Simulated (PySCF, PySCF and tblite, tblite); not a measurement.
# C10H14O3S: conformers and averaged spectra, part 3 of 3

PySCF and tblite. Atoms count from 0. The steps go on from the part before.

## (9) Shieldings, conformer 1: OLYP/6-31G*

What the job is given:

```
{"job": {"xc": "OLYP", "basis": "6-31G*", "kind": "nmr", "pop": false}, "charge": 0, "multiplicity": 1}
C     -4.700518    -0.895994    -0.351416
C     -3.305008    -0.422905    -0.085336
C     -2.890744     0.820569    -0.557896
C     -1.606358     1.273746    -0.318400
C     -0.735906     0.477387     0.398200
S      0.935609     1.021750     0.651993
O      1.502507     0.396851     1.811511
O      1.009179     2.448202     0.566513
O      1.543139     0.365225    -0.692153
C      2.934804     0.036843    -0.783291
C      3.212859    -1.282785    -0.070356
C      3.803201     1.166603    -0.245310
C     -1.121049    -0.756058     0.879678
C     -2.409091    -1.203251     0.637316
H     -4.923030    -0.842178    -1.415527
H     -4.837753    -1.919893    -0.015014
H     -5.416803    -0.261250     0.168800
H     -3.583143     1.432496    -1.117291
H     -1.262299     2.233981    -0.667129
H      3.098860    -0.080450    -1.863428
H      4.255135    -1.560702    -0.203300
H      2.580689    -2.067991    -0.478514
H      2.998967    -1.172192     0.989007
H      3.646978     1.267242     0.825501
H      3.530459     2.105568    -0.720452
H      4.851515     0.954154    -0.441044
H     -0.411382    -1.340549     1.443002
H     -2.721718    -2.167062     1.011300
```

Output:

```text
coarse grid: 24424 points
cycle   1  E = -1012.8311678443  dE =  2.581e+00  |g| = 1.387e+00  |ddm| = 5.488e+00
cycle   2  E = -1011.5500169448  dE =  1.281e+00  |g| = 2.889e+00  |ddm| = 4.259e+00
cycle   3  E = -1013.1412620134  dE = -1.591e+00  |g| = 6.066e-01  |ddm| = 3.428e+00
cycle   4  E = -1013.2220889059  dE = -8.083e-02  |g| = 2.053e-01  |ddm| = 8.426e-01
cycle   5  E = -1013.2295448132  dE = -7.456e-03  |g| = 9.486e-02  |ddm| = 2.616e-01
cycle   6  E = -1013.2317351987  dE = -2.190e-03  |g| = 2.449e-02  |ddm| = 1.189e-01
cycle   7  E = -1013.2318728752  dE = -1.377e-04  |g| = 1.058e-02  |ddm| = 3.541e-02
cycle   8  E = -1013.2318993063  dE = -2.643e-05  |g| = 2.661e-03  |ddm| = 1.192e-02
cycle   9  E = -1013.2319008594  dE = -1.553e-06  |g| = 7.585e-04  |ddm| = 3.238e-03
final grid: 232664 points
cycle  10  E = -1013.0537693358  dE = -6.537e-05  |g| = 2.444e-02  |ddm| = 7.033e-02
cycle  11  E = -1013.0535100360  dE =  2.593e-04  |g| = 4.195e-02  |ddm| = 7.130e-02
cycle  12  E = -1013.0539036707  dE = -3.936e-04  |g| = 4.992e-03  |ddm| = 4.649e-02
cycle  13  E = -1013.0539086489  dE = -4.978e-06  |g| = 1.264e-03  |ddm| = 5.502e-03
cycle  14  E = -1013.0539089589  dE = -3.100e-07  |g| = 5.763e-04  |ddm| = 1.815e-03
cycle  15  E = -1013.0539090375  dE = -7.862e-08  |g| = 8.120e-05  |ddm| = 6.167e-04
cycle  16  E = -1013.0539090387  dE = -1.240e-09  |g| = 3.964e-05  |ddm| = 1.148e-04
cycle  17  E = -1013.0539090391  dE = -3.647e-10  |g| = 1.280e-05  |ddm| = 5.090e-05
converged SCF energy = -1013.0539090391

GIAO shielding tensors (ppm)
atom      isotropic    diamagn.    paramagn.     s11        s22        s33       span
  0 C      168.405     250.142     -81.737    149.407    163.965    191.843     42.436
  1 C       61.857     251.024    -189.167    -20.839     25.763    180.647    201.486
  2 C       74.748     257.605    -182.856     -9.384     61.626    172.003    181.387
  3 C       76.659     261.973    -185.314     -5.722     54.022    181.676    187.399
  4 C       64.593     272.717    -208.124      5.110     48.326    140.343    135.234
  5 S      254.769    1054.343    -799.573    111.131    215.530    437.648    326.517
  6 O      137.511     401.007    -263.496     99.003    146.643    166.886     67.883
  7 O      124.727     398.670    -273.943     84.723    121.763    167.697     82.974
  8 O      126.574     411.611    -285.038     45.056    112.235    222.430    177.374
  9 C      117.302     233.453    -116.151     85.117    104.545    162.245     77.128
 10 C      169.552     251.580     -82.028    152.265    168.474    187.918     35.653
 11 C      168.527     249.806     -81.280    154.333    166.054    185.194     30.861
 12 C       76.955     263.886    -186.932     -3.663     53.125    181.402    185.065
 13 C       74.410     259.447    -185.038     -9.591     66.644    166.176    175.767
 14 H       29.933      28.586       1.346     25.366     29.339     35.094      9.728
 15 H       30.529      28.065       2.464     25.729     30.650     35.208      9.479
 16 H       29.867      26.662       3.205     25.687     28.611     35.304      9.617
 17 H       25.232      30.564      -5.332     21.167     24.852     29.678      8.511
 18 H       24.945      34.229      -9.284     20.307     24.051     30.477     10.170
 19 H       27.869      30.628      -2.759     24.856     26.662     32.090      7.234
 20 H       31.659      30.742       0.917     27.191     29.911     37.875     10.684
 21 H       31.068      33.040      -1.972     27.470     29.916     35.817      8.347
 22 H       29.648      31.910      -2.262     25.103     31.403     32.439      7.336
 23 H       29.885      28.624       1.261     26.151     31.597     31.907      5.756
 24 H       30.308      29.459       0.849     26.014     29.930     34.981      8.967
 25 H       31.397      28.694       2.703     27.151     29.281     37.759     10.607
 26 H       24.969      36.387     -11.418     20.635     23.764     30.508      9.873
 27 H       25.308      31.882      -6.574     21.424     24.929     29.572      8.148
```

Run time: 88 s. Hardware: 1 thread of Arm Neoverse V2, shared host; peak memory 1 GiB.

This run: HOMO -6.03 eV, LUMO -1.38 eV; dipole 3.77 D.

## (10) Shieldings, conformer 2: OLYP/6-31G*

What the job is given:

```
{"job": {"xc": "OLYP", "basis": "6-31G*", "kind": "nmr", "pop": false}, "charge": 0, "multiplicity": 1}
C     -4.803250    -0.000177    -0.039502
C     -3.350186     0.231948    -0.316657
C     -2.678132    -0.563328    -1.241677
C     -1.340585    -0.344673    -1.518762
C     -0.677826     0.676136    -0.868241
S      1.052632     0.917380    -1.179487
O      1.425866     2.265037    -0.874132
O      1.421546     0.396948    -2.462870
O      1.613687    -0.083092    -0.044392
C      2.892928    -0.673676    -0.289968
C      3.028132    -1.880950     0.629264
C      3.993554     0.356077    -0.063752
C     -1.319280     1.479446     0.051134
C     -2.657731     1.254506     0.324421
H     -5.094585     0.436054     0.912179
H     -5.406183     0.459454    -0.822776
H     -5.029188    -1.063880    -0.026493
H     -3.209636    -1.357707    -1.745023
H     -0.800688    -0.941924    -2.235933
H      2.900896    -0.990725    -1.341591
H      2.991941    -1.559889     1.666991
H      3.975235    -2.378597     0.440451
H      2.215358    -2.580206     0.453318
H      4.961617    -0.071752    -0.311009
H      3.995835     0.675618     0.975884
H      3.810195     1.223521    -0.692652
H     -0.761906     2.268400     0.529382
H     -3.171145     1.877408     1.042089
```

Output:

```text
coarse grid: 24424 points
cycle   1  E = -1012.8343782156  dE =  2.578e+00  |g| = 1.391e+00  |ddm| = 5.484e+00
cycle   2  E = -1011.5212592869  dE =  1.313e+00  |g| = 2.918e+00  |ddm| = 4.304e+00
cycle   3  E = -1013.1506547325  dE = -1.629e+00  |g| = 5.897e-01  |ddm| = 3.437e+00
cycle   4  E = -1013.2268119385  dE = -7.616e-02  |g| = 2.103e-01  |ddm| = 8.425e-01
cycle   5  E = -1013.2349045788  dE = -8.093e-03  |g| = 9.292e-02  |ddm| = 2.659e-01
cycle   6  E = -1013.2370047659  dE = -2.100e-03  |g| = 2.430e-02  |ddm| = 1.177e-01
cycle   7  E = -1013.2371411877  dE = -1.364e-04  |g| = 1.017e-02  |ddm| = 3.501e-02
cycle   8  E = -1013.2371649588  dE = -2.377e-05  |g| = 2.839e-03  |ddm| = 1.166e-02
cycle   9  E = -1013.2371667401  dE = -1.781e-06  |g| = 7.102e-04  |ddm| = 3.400e-03
final grid: 232664 points
cycle  10  E = -1013.0597713167  dE = -5.597e-05  |g| = 2.552e-02  |ddm| = 7.273e-02
cycle  11  E = -1013.0594847858  dE =  2.865e-04  |g| = 4.405e-02  |ddm| = 7.493e-02
cycle  12  E = -1013.0599172906  dE = -4.325e-04  |g| = 4.756e-03  |ddm| = 4.901e-02
cycle  13  E = -1013.0599218809  dE = -4.590e-06  |g| = 1.124e-03  |ddm| = 5.197e-03
cycle  14  E = -1013.0599221294  dE = -2.484e-07  |g| = 5.823e-04  |ddm| = 1.765e-03
cycle  15  E = -1013.0599222167  dE = -8.736e-08  |g| = 8.133e-05  |ddm| = 6.339e-04
cycle  16  E = -1013.0599222180  dE = -1.275e-09  |g| = 3.606e-05  |ddm| = 1.068e-04
cycle  17  E = -1013.0599222183  dE = -2.924e-10  |g| = 1.065e-05  |ddm| = 4.347e-05
converged SCF energy = -1013.0599222183

GIAO shielding tensors (ppm)
atom      isotropic    diamagn.    paramagn.     s11        s22        s33       span
  0 C      168.295     250.080     -81.784    149.091    164.199    191.596     42.505
  1 C       61.632     251.147    -189.515    -21.055     25.241    180.710    201.765
  2 C       74.594     258.222    -183.628     -9.765     62.832    170.717    180.482
  3 C       77.177     262.622    -185.445     -4.258     54.254    181.535    185.793
  4 C       65.281     272.428    -207.147      5.692     49.740    140.410    134.718
  5 S      257.100    1053.845    -796.745    113.025    223.247    435.029    322.004
  6 O      133.830     398.538    -264.708     99.672    135.158    166.661     66.988
  7 O      156.252     397.852    -241.601    117.148    163.137    188.469     71.321
  8 O      126.772     413.145    -286.372     35.324    105.374    239.619    204.295
  9 C      125.259     234.899    -109.639     90.072    120.676    165.031     74.959
 10 C      169.121     251.322     -82.200    153.342    163.309    190.714     37.373
 11 C      166.852     249.599     -82.747    151.485    161.099    187.972     36.487
 12 C       75.848     262.957    -187.109     -7.299     53.432    181.412    188.711
 13 C       74.477     258.597    -184.120     -9.216     64.753    167.895    177.112
 14 H       30.369      28.508       1.861     25.533     30.419     35.155      9.623
 15 H       29.860      26.015       3.844     26.404     27.742     35.434      9.031
 16 H       30.102      29.019       1.083     25.287     30.001     35.019      9.731
 17 H       25.243      31.190      -5.947     21.258     24.785     29.688      8.430
 18 H       24.968      35.037     -10.069     20.487     23.732     30.686     10.199
 19 H       27.249      30.920      -3.671     24.023     27.916     29.808      5.785
 20 H       31.309      32.773      -1.464     28.530     29.768     35.629      7.099
 21 H       31.413      30.764       0.648     27.514     29.172     37.552     10.038
 22 H       31.300      33.276      -1.976     26.863     30.413     36.623      9.760
 23 H       31.467      29.085       2.382     27.557     29.016     37.827     10.270
 24 H       31.175      30.966       0.209     28.842     29.307     35.375      6.534
 25 H       30.235      28.782       1.453     24.845     32.076     33.784      8.939
 26 H       24.917      35.297     -10.380     20.504     23.803     30.443      9.939
 27 H       25.283      31.308      -6.025     21.377     24.983     29.490      8.114
```

It took 88 s on 1 thread of Arm Neoverse V2, shared host; peak memory 0.96 GiB.

Key values: HOMO -6.06 eV, LUMO -1.39 eV; dipole 3.95 D.

## (11) Shieldings, conformer 3: OLYP/6-31G*

What the job is given:

```
{"job": {"xc": "OLYP", "basis": "6-31G*", "kind": "nmr", "pop": false}, "charge": 0, "multiplicity": 1}
C      4.023305    -0.526957    -1.487218
C      2.788621     0.006844    -0.829901
C      1.922867     0.838387    -1.537458
C      0.788150     1.349767    -0.934814
C      0.522590     1.028461     0.381288
S     -0.972793     1.660806     1.115910
O     -1.127457     3.041393     0.798400
O     -1.040574     1.246671     2.486292
O     -2.082698     0.881280     0.257779
C     -2.256918    -0.500662     0.566720
C     -2.542714    -1.238393    -0.736491
C     -3.377172    -0.658739     1.587374
C      1.364282     0.210910     1.105356
C      2.498763    -0.299060     0.495294
H      4.791498     0.245870    -1.512072
H      4.418078    -1.380831    -0.943224
H      3.817294    -0.823713    -2.513121
H      2.144097     1.082749    -2.566063
H      0.103380     1.997454    -1.458198
H     -1.316496    -0.866965     1.002067
H     -3.453158    -0.849084    -1.183573
H     -2.664158    -2.299937    -0.539996
H     -1.722663    -1.096151    -1.435854
H     -3.116170    -0.109507     2.487965
H     -3.515028    -1.708825     1.831455
H     -4.302798    -0.256828     1.183322
H      1.122242    -0.006758     2.133745
H      3.164728    -0.940828     1.052885
```

Output:

```text
coarse grid: 24424 points
cycle   1  E = -1012.8317120067  dE =  2.600e+00  |g| = 1.393e+00  |ddm| = 5.489e+00
cycle   2  E = -1011.4419281306  dE =  1.390e+00  |g| = 2.986e+00  |ddm| = 4.347e+00
cycle   3  E = -1013.1572846967  dE = -1.715e+00  |g| = 5.556e-01  |ddm| = 3.485e+00
cycle   4  E = -1013.2256666037  dE = -6.838e-02  |g| = 2.097e-01  |ddm| = 8.220e-01
cycle   5  E = -1013.2337137383  dE = -8.047e-03  |g| = 1.019e-01  |ddm| = 2.854e-01
cycle   6  E = -1013.2363609945  dE = -2.647e-03  |g| = 2.443e-02  |ddm| = 1.293e-01
cycle   7  E = -1013.2364944670  dE = -1.335e-04  |g| = 1.063e-02  |ddm| = 3.563e-02
cycle   8  E = -1013.2365194296  dE = -2.496e-05  |g| = 3.181e-03  |ddm| = 1.213e-02
cycle   9  E = -1013.2365215452  dE = -2.116e-06  |g| = 9.651e-04  |ddm| = 4.068e-03
final grid: 232664 points
cycle  10  E = -1013.0584827937  dE = -4.397e-05  |g| = 2.665e-02  |ddm| = 7.437e-02
cycle  11  E = -1013.0581000210  dE =  3.828e-04  |g| = 4.955e-02  |ddm| = 8.047e-02
cycle  12  E = -1013.0586340837  dE = -5.341e-04  |g| = 7.360e-03  |ddm| = 5.478e-02
cycle  13  E = -1013.0586455235  dE = -1.144e-05  |g| = 1.633e-03  |ddm| = 8.277e-03
cycle  14  E = -1013.0586460816  dE = -5.582e-07  |g| = 5.724e-04  |ddm| = 2.139e-03
cycle  15  E = -1013.0586461550  dE = -7.338e-08  |g| = 9.467e-05  |ddm| = 6.121e-04
cycle  16  E = -1013.0586461567  dE = -1.628e-09  |g| = 4.615e-05  |ddm| = 1.330e-04
cycle  17  E = -1013.0586461571  dE = -4.625e-10  |g| = 1.847e-05  |ddm| = 6.306e-05
converged SCF energy = -1013.0586461571

GIAO shielding tensors (ppm)
atom      isotropic    diamagn.    paramagn.     s11        s22        s33       span
  0 C      168.310     250.844     -82.535    149.127    164.136    191.665     42.538
  1 C       61.960     251.629    -189.668    -20.314     25.476    180.720    201.035
  2 C       73.956     258.902    -184.947    -11.373     61.948    171.292    182.665
  3 C       76.163     262.380    -186.217     -6.489     53.316    181.661    188.151
  4 C       65.464     272.667    -207.203      5.238     50.504    140.649    135.411
  5 S      260.184    1051.633    -791.449    110.769    233.230    436.555    325.786
  6 O      139.253     395.088    -255.835    112.624    140.734    164.402     51.778
  7 O      157.083     399.745    -242.663    124.632    161.219    185.397     60.765
  8 O      135.452     402.838    -267.386     41.705    112.136    252.516    210.811
  9 C      123.567     246.474    -122.907     89.982    119.334    161.384     71.402
 10 C      169.645     253.012     -83.366    153.562    164.815    190.559     36.997
 11 C      168.119     250.171     -82.052    151.857    162.023    190.477     38.619
 12 C       76.471     263.025    -186.554     -6.607     55.811    180.210    186.816
 13 C       75.449     259.285    -183.837     -7.973     66.570    167.749    175.722
 14 H       29.833      26.794       3.039     26.230     27.778     35.492      9.262
 15 H       30.388      29.228       1.160     25.603     30.449     35.113      9.510
 16 H       30.073      29.809       0.264     25.335     29.883     35.003      9.668
 17 H       25.191      31.728      -6.537     21.347     24.703     29.522      8.176
 18 H       24.859      34.576      -9.716     20.920     23.345     30.313      9.394
 19 H       28.386      37.263      -8.877     25.000     28.258     31.900      6.901
 20 H       31.420      32.822      -1.402     28.438     29.443     36.380      7.941
 21 H       31.821      33.236      -1.415     28.201     29.428     37.836      9.635
 22 H       31.726      35.501      -3.775     26.126     32.882     36.169     10.043
 23 H       30.254      30.141       0.113     24.723     31.732     34.307      9.585
 24 H       31.614      30.741       0.874     27.869     29.061     37.914     10.045
 25 H       31.245      30.307       0.938     28.324     29.284     36.126      7.803
 26 H       24.967      34.948      -9.981     20.891     23.827     30.182      9.291
 27 H       25.317      31.811      -6.494     21.427     25.069     29.454      8.027
```

Wall time 92 s (1 thread of Arm Neoverse V2, shared host); peak memory 0.97 GiB.

In short: HOMO -6.11 eV, LUMO -1.42 eV; dipole 5.49 D.

## (12) Boltzmann average: properties at OLYP/6-31G*

What the job is given:

```
{"job": {"study": "conf", "smiles": "Cc1ccc(S(=O)(=O)OC(C)C)cc1", "search": {"seed": 7386, "n_embed": 150, "ff_keep": 22, "window": 3.0, "nmax": 9, "temps": [250, 273.15, 298.15, 323.15, 373.15], "t_ref": 298.15, "order": 0.0005}, "level": {"nmr": {"xc": "OLYP", "basis": "6-31G*"}, "change": "OLYP/6-31G*", "top": 4}, "kind": "conf"}, "charge": 0, "multiplicity": 1}
C      4.023305    -0.526957    -1.487218
C      2.788621     0.006844    -0.829901
C      1.922867     0.838387    -1.537458
C      0.788150     1.349767    -0.934814
C      0.522590     1.028461     0.381288
S     -0.972793     1.660806     1.115910
O     -1.127457     3.041393     0.798400
O     -1.040574     1.246671     2.486292
O     -2.082698     0.881280     0.257779
C     -2.256918    -0.500662     0.566720
C     -2.542714    -1.238393    -0.736491
C     -3.377172    -0.658739     1.587374
C      1.364282     0.210910     1.105356
C      2.498763    -0.299060     0.495294
H      4.791498     0.245870    -1.512072
H      4.418078    -1.380831    -0.943224
H      3.817294    -0.823713    -2.513121
H      2.144097     1.082749    -2.566063
H      0.103380     1.997454    -1.458198
H     -1.316496    -0.866965     1.002067
H     -3.453158    -0.849084    -1.183573
H     -2.664158    -2.299937    -0.539996
H     -1.722663    -1.096151    -1.435854
H     -3.116170    -0.109507     2.487965
H     -3.515028    -1.708825     1.831455
H     -4.302798    -0.256828     1.183322
H      1.122242    -0.006758     2.133745
H      3.164728    -0.940828     1.052885
```

Output:

```text
conformer  sym    E(xTB)   E(DFT)   G(298.15 K)  weight  dipole/D
    1     C1      0.000    2.408    2.163   0.0175    3.771
    2     C1      0.208    0.891    0.461   0.3093    3.949
    3     C1      0.019    0.000    0.000   0.6732    5.487

mean shielding (ppm) by class
class atoms           250 K   273.15 K   298.15 K   323.15 K   373.15 K
  0 C  0            168.307    168.307    168.307    168.307    168.308
  1 C  1             61.874     61.865     61.857      61.85     61.839
  2 C  2,13          74.658     74.653     74.649     74.645     74.638
  3 C  3,12          76.373     76.379     76.386     76.393     76.405
  4 C  4             65.408       65.4     65.392     65.383     65.367
  5 S  5            259.329    259.233    259.136    259.046    258.886
  6 O  6,7          147.199    147.056    146.903    146.749    146.446
  7 O  8            133.103    132.854    132.612    132.395    132.021
  8 C  9            123.954    123.972    123.981     123.98    123.956
  9 C  10,11        168.649    168.628    168.608    168.591    168.566
 10 H  14,15,16      30.102     30.102     30.102     30.103     30.103
 11 H  17,27         25.256     25.257     25.257     25.257     25.258
 12 H  18,26         24.921     24.922     24.923     24.924     24.925
 13 H  19            28.084     28.054     28.025       28.0     27.959
 14 H  20,21,22      31.289     31.282     31.274     31.266     31.252
```

Wall time 4.5 min (1 thread of Arm Neoverse V2, shared host). This counts the runs that the step sums up.

Against the first level, at 298 K (shieldings, ppm; largest changes first):

```tsv
atoms	PBE0/6-31G*	OLYP/6-31G*	change
O6, O7	154.3	146.9	-7.4
O8	139.5	132.6	-6.9
C9	129.8	124.0	-5.8
C0	173.3	168.3	-5.0
C10, C11	172.9	168.6	-4.3
C1	58.8	61.9	+3.0
C3, C12	74.0	76.4	+2.3
S5	258	259	+2
C2, C13	73.3	74.6	+1.3
C4	64.3	65.4	+1.1
```

Weights: from PBE0/6-31G* energies 1: 1 %, 2: 41 %, 3: 57 %; from OLYP/6-31G* energies 1: 2 %, 2: 31 %, 3: 67 % (with a dispersion term where the level has one and the same thermal terms, so they don't follow from the SCF energies alone). Times: 3.5 min and 4.5 min.

## (13) Results

This closing draws on all 3 parts.

| quantity | value |
| --- | --- |
| conformers | 3; the first in weight is no. 3 (C1), 57 % at 298 K |
| root-mean-square dipole | 5.24 D |
| averaged $^{13}$C shifts (PBE0/6-31G*) | 137.5, 132.1, 123.1, 122.3, 66.6, 23.5, 23.1 ppm |
| averaged $^{1}$H shifts (PBE0/6-31G*) | 7.84, 7.44, 4.54, 2.43, 1.24 ppm |

What this shows: At 298 K conformer 3 holds 57 % of the ensemble (62 % at 250 K, 53 % at 373 K). xTB puts no. 1 lowest, DFT no. 3. Among conformers over 5 %, H19 differs by 1.20 ppm, while the average moves by 0.09 ppm from 250 to 373 K. Against 2 measured $^{1}$H shifts the average misses by 0.08 ppm, the leading conformer alone by 0.38 ppm. Vibration and solvent are missing from the shifts, so part of that gap is not the functional's. Between PBE0/6-31G* and OLYP/6-31G*, O6 changes most, by 7.4 ppm of raw shielding; the energies behind both averages, dispersion terms included where typed, rank the same conformer first.
